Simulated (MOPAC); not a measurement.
# SiCl3F (trichlorofluorosilane) at PM6-D3H4X

Wanted: a structure relaxation of SiCl3F (trichlorofluorosilane). 

The results are computed with MOPAC 23.2.5.

13 further runs of the same task are left out: 13 set aside as unsound or not needed.

## 1. The molecule

The species is SiCl3F (5 atoms), meant as a singlet with charge 0. As SMILES, `F[Si](Cl)(Cl)Cl`. All atoms were displaced at random from a relaxed shape. The run starts from this shape.

Bond lengths: F1–Si2 1.600 Å, Si2–Cl3 1.996 Å, Si2–Cl4 2.011 Å, Si2–Cl5 1.992 Å. Angles: F1–Si2–Cl3 107.5°, F1–Si2–Cl4 105.7°, F1–Si2–Cl5 106.2°, Cl3–Si2–Cl4 112.4°, Cl3–Si2–Cl5 112.1°, Cl4–Si2–Cl5 112.4°.

## 2. A geometry optimisation at PM6-D3H4X

mol.mop

```
PM6-D3H4X EF CYCLES=300 GNORM=0.05 PRECISE DISP MULLIK AUX(PRECISION=6) THREADS=1
optimise of Cl3FSi

F 0.862942 1 -0.907023 1 1.020603 1
Si 0.003969 1 -0.004924 1 0.017126 1
Cl -1.599162 1 0.641922 1 1.015070 1
Cl -0.481858 1 -1.210342 1 -1.517468 1
Cl 1.193266 1 1.492380 1 -0.542072 1
```

Started as:

```console
$ mopac mol.mop
```

mol.out:

```text
MOPAC v23.2.5
PM6-D3H4X CALCULATION RESULTS
[...]
 *  GNORM      - EXIT WHEN GRADIENT NORM DROPS BELOW 0.050
[...]
           Empirical Formula: F Si Cl3  =     5 atoms
      MOLECULAR POINT GROUP   :   C1
[...]
 CYCLE:     1 TIME:   0.023 TIME LEFT:  2.00D  GRAD.:    31.510 HEAT: -213.2004
[...]
 CYCLE:    13 TIME:   0.016 TIME LEFT:  2.00D  GRAD.:     0.049 HEAT: -213.9827
[...]
     SCF FIELD WAS ACHIEVED
[...]
                              SUM =       -213.98267 KCAL/MOL = FINAL HEAT OF FORMATION
          TOTAL ENERGY            =      -1313.88104 EV
          ELECTRONIC ENERGY       =      -3205.04440 EV
          CORE-CORE REPULSION     =       1891.16336 EV
          COSMO AREA              =        131.44 SQUARE ANGSTROMS
          COSMO VOLUME            =        123.24 CUBIC ANGSTROMS
          GRADIENT NORM           =          0.04868          =       0.02177 PER ATOM
          IONIZATION POTENTIAL    =         11.541940 EV
          HOMO LUMO ENERGIES (EV) =        -11.542 -0.780
          NO. OF FILLED LEVELS    =         16
          MOLECULAR WEIGHT        =        153.4429         POINT GROUP:  C3v
[...]
                             CARTESIAN COORDINATES
   1    F        0.828925238    -0.876842220     1.003343768
   2   Si        0.002143376    -0.004620169     0.007562592
   3   Cl       -1.584037169     0.622654539     1.018250860
   4   Cl       -0.474477860    -1.200196169    -1.500469292
   5   Cl        1.197287396     1.479137809    -0.541105286
           Empirical Formula: F Si Cl3  =     5 atoms
      MOLECULAR POINT GROUP   :   C3v
[...]
              NET ATOMIC CHARGES AND DIPOLE CONTRIBUTIONS
  ATOM NO.   TYPE          CHARGE      No. of ELECS.   s-Pop       p-Pop       d-Pop
    1          F          -0.274201        7.2742     1.92799     5.34621
    2         Si           0.551892        3.4481     0.94266     1.25385     1.25160
    3         Cl          -0.092569        7.0926     1.99177     5.09822     0.00258
    4         Cl          -0.092539        7.0925     1.99177     5.09819     0.00258
    5         Cl          -0.092584        7.0926     1.99177     5.09823     0.00258
 DIPOLE           X         Y         Z       TOTAL
 POINT-CHG.    -0.703     0.741    -0.847     1.327
 HYBRID         0.225    -0.238     0.272     0.426
 SUM           -0.478     0.504    -0.575     0.901
[...]
 * JOB ENDED NORMALLY *
[...]
```

Run time: 0.2 s. Hardware: 1 thread of Arm Neoverse N1, shared host.

The path in brief:

| step | energy from the first frame kept (eV) | largest force (eV/Å) |
| --- | --- | --- |
| 0 | 0.0000 | 1.0183 |
| 1 | -0.0254 | 0.5144 |
| 2 | -0.0306 | 0.1699 |
| 3 | -0.0318 | 0.1120 |
| 4 | -0.0328 | 0.0767 |
| 5 | -0.0336 | 0.0266 |
| 6 | -0.0338 | 0.0194 |
| 7 | -0.0338 | 0.0134 |
| 8 | -0.0339 | 0.0093 |
| 9 | -0.0339 | 0.0070 |
| 10 | -0.0339 | 0.0030 |
| 11 | -0.0339 | 0.0020 |
| 12 | -0.0339 | 0.0012 |

After the run. Bond lengths: F1–Si2 1.561 Å, Si2–Cl3 1.983 Å, Si2–Cl4 1.983 Å, Si2–Cl5 1.983 Å. Angles: F1–Si2–Cl3 106.0°, F1–Si2–Cl4 106.0°, F1–Si2–Cl5 106.0°, Cl3–Si2–Cl4 112.7°, Cl3–Si2–Cl5 112.7°, Cl4–Si2–Cl5 112.7°.

## 3. Outcome

At PM6-D3H4X:

| quantity | value |
| --- | --- |
| total energy at the end | -48.28424 Eh |
| dipole moment | 0.90 D |
| HOMO energy | -11.54 eV |
| LUMO energy | -0.78 eV |
| HOMO–LUMO gap | 10.76 eV |
| dispersion energy | -0.28 kJ/mol |
| heat of formation | -214.0 kcal/mol |

**Reading.** At the final geometry: Bond lengths: F1–Si2 1.561 Å, Si2–Cl3 1.983 Å, Si2–Cl4 1.983 Å, Si2–Cl5 1.983 Å. Angles: F1–Si2–Cl3 106.0°, F1–Si2–Cl4 106.0°, F1–Si2–Cl5 106.0°, Cl3–Si2–Cl4 112.7°, Cl3–Si2–Cl5 112.7°, Cl4–Si2–Cl5 112.7°. The optimisation took 12 steps and changed the energy by -0.034 eV. Mulliken charges run from -0.32 on F1 to +0.98 on Si2.
